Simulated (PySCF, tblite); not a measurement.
# C3H7GeOSi radical: geometry, infrared bands and EPR parameters

Wanted: the infrared bands and EPR parameters of C3H7GeOSi radical (`[GeH3][O]C1=C[CH][SiH2]1`), by calculation.

Computed with tblite 0.8.0 and PySCF 2.14.0, with density-fitted response routines of our own, on a single molecule in the gas phase. Atoms are numbered from 0 throughout.

### Step 1. Starting geometry

13 atoms, charge 0, multiplicity 2; geometry from: force field or distance geometry start.

Bonds of the start (Å): Ge0–O1 1.82, O1–C2 1.37, C2–C3 1.41, C3–C4 1.50, C4–Si5 1.72, Si5–C2 1.85, Ge0–H6 1.55, Ge0–H7 1.56, Ge0–H8 1.55, C3–H9 1.07, C4–H10 1.12, Si5–H11 1.47, Si5–H12 1.47.

### Step 2. Optimising the geometry with GFN2-xTB

The job: settings as JSON, then the geometry in Å.

```
{"job": {"kind": "relax", "xc": "GFN2-xTB", "basis": "xTB"}, "charge": 0, "multiplicity": 2}
Ge     2.511600    -0.332800     0.044100
O      0.888800    -0.602500     0.824500
C     -0.268500    -0.075100     0.309000
C     -0.561400     0.721100    -0.814000
C     -2.042400     0.780700    -0.555400
Si    -2.030200    -0.181200     0.868500
H      2.472000    -0.891200    -1.402000
H      2.802100     1.196000    -0.000100
H      3.614000    -1.050200     0.861500
H      0.058700     1.128400    -1.580900
H     -2.580600     0.243500    -1.375200
H     -2.268100     0.586200     2.102400
H     -2.600400    -1.522500     0.699800
```

Command:

```
$ OMP_NUM_THREADS=1 python probes_run.py task.json out
```

This one command runs all jobs of the session in turn.

The program printed:

```text
step      E/eV     max force
  0    -477.71703    6.809
  1    -478.31462    1.718
  2    -478.43657    1.436
  3    -478.68141    1.649
  4    -478.78190    1.167
  5    -478.90786    0.810
  6    -478.97337    0.676
  7    -479.04765    0.641
  8    -479.09930    0.696
  9    -479.13586    0.518
 10    -479.16057    0.401
 11    -479.18094    0.462
 12    -479.21875    0.533
 13    -479.24530    0.414
 14    -479.25650    0.253
 15    -479.26326    0.185
 16    -479.26760    0.207
 17    -479.27266    0.201
 18    -479.27763    0.159
 19    -479.28156    0.124
 20    -479.28423    0.147
 21    -479.28624    0.128
 22    -479.28793    0.128
 23    -479.28926    0.099
 24    -479.29003    0.066
 25    -479.29049    0.055
 26    -479.29088    0.070
 27    -479.29132    0.085
 28    -479.29178    0.065
 29    -479.29211    0.040
 30    -479.29228    0.044
 31    -479.29242    0.045
 32    -479.29262    0.056
 33    -479.29291    0.073
 34    -479.29324    0.082
 35    -479.29352    0.060
 36    -479.29375    0.041
 37    -479.29396    0.039
 38    -479.29417    0.061
 39    -479.29435    0.059
 40    -479.29448    0.031
 41    -479.29459    0.030
 42    -479.29471    0.042
 43    -479.29486    0.059
 44    -479.29500    0.050
 45    -479.29511    0.027
 46    -479.29519    0.026
 47    -479.29528    0.041
 48    -479.29541    0.059
 49    -479.29559    0.059
 50    -479.29577    0.037
 51    -479.29588    0.025
 52    -479.29596    0.024
 53    -479.29607    0.039
 54    -479.29623    0.050
 55    -479.29645    0.048
 56    -479.29665    0.038
 57    -479.29679    0.035
 58    -479.29692    0.038
 59    -479.29708    0.040
 60    -479.29726    0.039
 61    -479.29738    0.029
 62    -479.29743    0.018
 63    -479.29745    0.014
 64    -479.29748    0.014
 65    -479.29751    0.012
 66    -479.29753    0.009
```

Along the way: (not every step is listed)

| step | energy from step 0 (eV) | largest force (eV/Å) |
| --- | --- | --- |
| 0 | 0.0000 | 6.8088 |
| 1 | -0.5976 | 1.7182 |
| 2 | -0.7195 | 1.4365 |
| 3 | -0.9644 | 1.6491 |
| 4 | -1.0649 | 1.1674 |
| 5 | -1.1908 | 0.8098 |
| 6 | -1.2563 | 0.6756 |
| 7 | -1.3306 | 0.6410 |
| 8 | -1.3823 | 0.6962 |
| 13 | -1.5283 | 0.4139 |
| 18 | -1.5606 | 0.1593 |
| 23 | -1.5722 | 0.0994 |
| 28 | -1.5747 | 0.0646 |
| 33 | -1.5759 | 0.0731 |
| 38 | -1.5771 | 0.0609 |
| 43 | -1.5778 | 0.0594 |
| 48 | -1.5784 | 0.0595 |
| 53 | -1.5790 | 0.0386 |
| 58 | -1.5799 | 0.0376 |
| 61 | -1.5803 | 0.0289 |
| 62 | -1.5804 | 0.0184 |
| 63 | -1.5804 | 0.0145 |
| 64 | -1.5804 | 0.0137 |
| 65 | -1.5805 | 0.0118 |
| 66 | -1.5805 | 0.0087 |

Close pairs (by a distance rule), those that changed most:

| bond | before (Å) | after (Å) | change (Å) |
| --- | --- | --- | --- |
| C4–Si5 | 1.718 | 1.882 | +0.163 |
| C3–C4 | 1.505 | 1.395 | -0.110 |
| Ge0–H8 | 1.549 | 1.488 | -0.060 |
| C2–Si5 | 1.851 | 1.908 | +0.056 |
| Ge0–O1 | 1.821 | 1.765 | -0.056 |
| Ge0–H7 | 1.557 | 1.503 | -0.054 |
| Ge0–H6 | 1.551 | 1.503 | -0.048 |
| C4–H10 | 1.118 | 1.074 | -0.045 |

The next job starts from the end point, and lists it.

### Step 3. Vibrational analysis with GFN2-xTB

The job: settings as JSON, then the geometry in Å.

```
{"job": {"kind": "ir", "xc": "GFN2-xTB", "basis": "xTB"}, "charge": 0, "multiplicity": 2}
Ge     2.558542    -0.254803    -0.003019
O      0.992422    -0.519534     0.766167
C     -0.224299    -0.159807     0.327413
C     -0.598123     0.507619    -0.831245
C     -1.986314     0.597021    -0.731699
Si    -2.031407    -0.296218     0.923780
H      2.587595    -0.923411    -1.348316
H      2.812304     1.219318    -0.148491
H      3.441919    -0.910370     0.999672
H      0.056258     0.865754    -1.619335
H     -2.652569     1.051038    -1.440747
H     -2.367379     0.467876     2.122881
H     -2.593338    -1.643996     0.965212
```

The program printed:

```text
mode    cm-1     km/mol
  1      57.0      2.39
  2      95.2      1.03
  3     124.4      0.02
  4     238.8      0.80
  5     250.9      0.15
  6     281.0      0.10
  7     435.5      2.88
  8     473.3     93.20
  9     522.9    127.46
 10     549.1     82.32
 11     573.3     94.26
 12     578.1     89.88
 13     584.6     15.70
 14     601.6     20.15
 15     675.1    118.53
 16     739.8    399.66
 17     767.9    130.01
 18     786.4    141.33
 19     807.7    138.43
 20     822.0    154.76
 21     855.2     28.37
 22    1028.2     43.00
 23    1072.7     53.31
 24    1215.2     84.24
 25    1325.3      0.49
 26    1455.1    197.31
 27    1929.9     95.76
 28    1987.0    501.86
 29    2094.6    358.10
 30    2256.9    477.95
 31    2270.7    191.32
 32    2991.8     95.61
 33    3125.6     36.60
```

The strongest bands and the atoms that carry them (share of the mass-weighted mode):

| cm⁻¹ | km/mol | atoms |
| --- | --- | --- |
| 740 | 399.7 | H8 39 %, H7 24 %, H6 24 % |
| 786 | 141.3 | H8 57 %, H7 20 %, H6 20 % |
| 822 | 154.8 | H6 47 %, H7 46 % |
| 1455 | 197.3 | C2 59 %, C3 24 % |
| 1987 | 501.9 | H6 51 %, H7 47 % |
| 2095 | 358.1 | H8 91 % |
| 2257 | 477.9 | H11 54 %, H12 41 % |
| 2271 | 191.3 | H12 56 %, H11 42 % |

### Step 4. EPR parameters: B3LYP/def2-TZVP-core+pcH-1

Settings changed since step 3:

```diff
@@ -1,2 +1,2 @@
-{"job": {"kind": "ir", "xc": "GFN2-xTB", "basis": "xTB"}, "charge": 0, "multiplicity": 2}
+{"job": {"kind": "epr", "basis": "pcH-1"}, "charge": 0, "multiplicity": 2}
 Ge     2.558542    -0.254803    -0.003019
```

With the program's defaults for keys left out, this is: UKS B3LYP, def2-TZVP-core on Ge, pcH-1 on C H O Si, non-relativistic, mean-field spin-orbit, GIAO.

The program printed:

```text
UKS, coarse grid
  cycle   1  E = -2560.08765937  |g| = 1.41e+00
  cycle   2  E = -2559.83322442  |g| = 1.26e+00
  cycle   3  E = -2560.14695756  |g| = 5.60e-01
  cycle   4  E = -2560.23261452  |g| = 1.98e-01
  cycle   5  E = -2560.24506119  |g| = 5.14e-02
  cycle   6  E = -2560.24619230  |g| = 2.26e-02
  cycle   7  E = -2560.24643242  |g| = 3.74e-03
  cycle   8  E = -2560.24644480  |g| = 2.00e-03
  cycle   9  E = -2560.24644727  |g| = 9.81e-04
UKS, final grid
  cycle   1  E = -2560.24650142  |g| = 1.34e-03
  cycle   2  E = -2560.24649940  |g| = 2.48e-03
  cycle   3  E = -2560.24650240  |g| = 3.08e-04
  cycle   4  E = -2560.24650245  |g| = 1.11e-04
  cycle   5  E = -2560.24650246  |g| = 7.20e-05
  cycle   6  E = -2560.24650246  |g| = 1.73e-05
E = -2560.24650246 Eh   <S^2> = 0.7696 (exact 0.7500)
g shifts (ppm)      1          2          3
  rmc          -167       -167       -167
  gc             -6         37         33
  oz_so        -121        507       1460
  total        -294        377       1325
hyperfine (MHz)  atom isotope    a_iso     a_fc   dipolar eigenvalues
    0  73Ge       0.82       0.82     -0.46      0.12      0.35
    1   17O     -11.95     -12.06    -37.54     17.90     19.64
    2   13C      54.28      54.33    -43.63    -42.55     86.18
    3   13C     -40.57     -40.59    -20.84     10.05     10.79
    4   13C      60.00      60.08    -52.39    -50.48    102.87
    5  29Si      42.52      42.60     -3.70     -2.07      5.77
    6    1H       4.13       4.13     -1.40     -1.19      2.59
    7    1H       4.26       4.26     -1.40     -1.18      2.58
    8    1H      -1.72      -1.72     -1.44     -1.09      2.52
    9    1H       7.70       7.70     -4.28      0.86      3.42
   10    1H     -44.88     -44.89    -26.32      0.40     25.92
   11    1H       1.92       1.92     -2.98     -1.41      4.39
   12    1H       1.95       1.95     -2.98     -1.42      4.40
```

Run time: 2.8 min. Hardware: 1 thread of Arm Neoverse V1, shared host; peak memory 1.3 GiB.

Principal g values 2.00203, 2.00270, 2.00364; g(iso) = 2.00279, against 2.00232 for a free electron.

Hyperfine couplings; where a row names several nuclei, a(iso) is their mean (it holds for fast rotation or exchange) and the dipolar term the largest among them:

| nuclei | isotope | a(iso) (MHz) | a(iso) (G, at g = 2.0023) | largest dipolar term (MHz) |
| --- | --- | --- | --- | --- |
| C4 | 13C | 60.0 | 21.4 | 102.9 |
| C2 | 13C | 54.3 | 19.4 | 86.2 |
| H10 | 1H | -44.9 | -16.0 | -26.3 |
| Si5 | 29Si | 42.5 | 15.2 | 5.8 |
| C3 | 13C | -40.6 | -14.5 | -20.8 |
| O1 | 17O | -11.9 | -4.3 | -37.5 |
| H9 | 1H | 7.7 | 2.7 | -4.3 |
| H6, H7, H8 | 1H | 2.2 | 0.8 | 2.6 |
| H11, H12 | 1H | 1.9 | 0.7 | 4.4 |
| Ge0 | 73Ge | 0.8 | 0.3 | -0.5 |

Mulliken spin populations:

Ge0 0.00; O1 0.07; C2 0.51; C3 -0.20; C4 0.69; Si5 -0.05; H6 0.00; H7 0.00; H8 0.00; H9 0.01; H10 -0.03; H11 0.00; H12 0.00

In first order the couplings over 0.8 MHz of 1H give 48 distinct lines over 22.5 G, if the averaged nuclei exchange fast; the same motion can average rows kept apart here too.

Orbitals, density, ELF and potential are computed afterwards from the orbital file.

ELF in a plane through or near 9 of the atoms.

Values, 10 rows by 14 columns:
```
0.00 0.00 0.00 0.00 0.00 0.00 0.00 0.00 0.00 0.00 0.00 0.00 0.00 0.00
0.00 0.00 0.00 0.00 0.00 0.00 0.00 0.00 0.00 0.00 0.00 0.00 0.00 0.00
0.00 0.01 0.83 0.99 0.04 0.09 0.20 0.00 0.05 0.13 0.11 0.02 0.00 0.00
0.00 0.21 1.00 1.00 0.28 0.68 0.84 0.10 0.61 0.10 0.41 0.09 0.00 0.00
0.00 0.06 0.72 0.54 0.53 0.82 0.68 0.13 0.92 0.73 0.10 0.08 0.00 0.00
0.00 0.00 0.06 0.18 0.59 0.26 0.17 0.86 0.25 0.90 0.86 0.06 0.00 0.00
0.00 0.00 0.02 0.14 0.28 0.03 0.67 0.50 0.82 0.27 0.86 0.08 0.00 0.00
0.00 0.00 0.00 0.02 0.02 0.01 0.99 0.99 0.16 0.81 1.00 0.50 0.00 0.00
0.00 0.00 0.00 0.00 0.00 0.00 0.63 0.50 0.01 0.16 0.79 0.04 0.00 0.00
0.00 0.00 0.00 0.00 0.00 0.00 0.00 0.00 0.00 0.00 0.00 0.00 0.00 0.00
```
The map spans 12.0 Å across and 8.9 Å up, centred on the molecule. Atoms in the plane (x, y in Å): Ge0 (-2.6, 0.2), O1 (-1.0, 1.0), C2 (0.2, 0.4), C3 (0.6, -1.0), C4 (2.0, -1.0), Si5 (2.1, 0.9), H8 (-3.4, 1.4), H9 (-0.1, -1.8), H10 (2.6, -1.8).

On the surface of density 0.002 e/bohr³ the electrostatic potential runs from -0.99 V near O1 to 1.46 V near H7.

The spin density lies nearest to C2, C4 about 36 % each; O1 9 %; C3 8 % (beta excess); H10 7 %.

### Step 5. What came out

| quantity | value |
| --- | --- |
| strongest single infrared mode (GFN2-xTB) | 1987 cm⁻¹, 502 km/mol |
| zero-point energy (GFN2-xTB) | 48.0 kcal/mol |
| g(iso) (B3LYP) | 2.00279 |
| ⟨S²⟩ | 0.770 (exact 0.75) |
| largest a(iso) (averaged by class) | 13C on C4, 60.0 MHz |
| potential on the surface of density 0.002 e/bohr³, 1st and 99th percentile | -0.99 V and 1.46 V |

Relaxing lowered the energy by 1.580 eV in 66 steps; the close pair that moved most is C4–Si5, from 1.718 to 1.882 Å. All 33 modes are real, so the xTB geometry is a minimum. The strongest single mode, at 1987 cm⁻¹, moves mainly H6 and H7. GFN2-xTB is a fitted tight-binding method: band positions and strengths are rough. Its intensities can rank the bands wrongly. The largest spin populations lie on C4 (0.69 e), C2 (0.51 e). The isotropic g lies 0.5 ppt above the free-electron value. The hyperfine terms hold no scalar relativity, which the heavier nuclei need. These values are for one conformer; the search (at its own cheap level) found 1 more, at 0.36 kcal/mol, and measured spectra average over such forms.
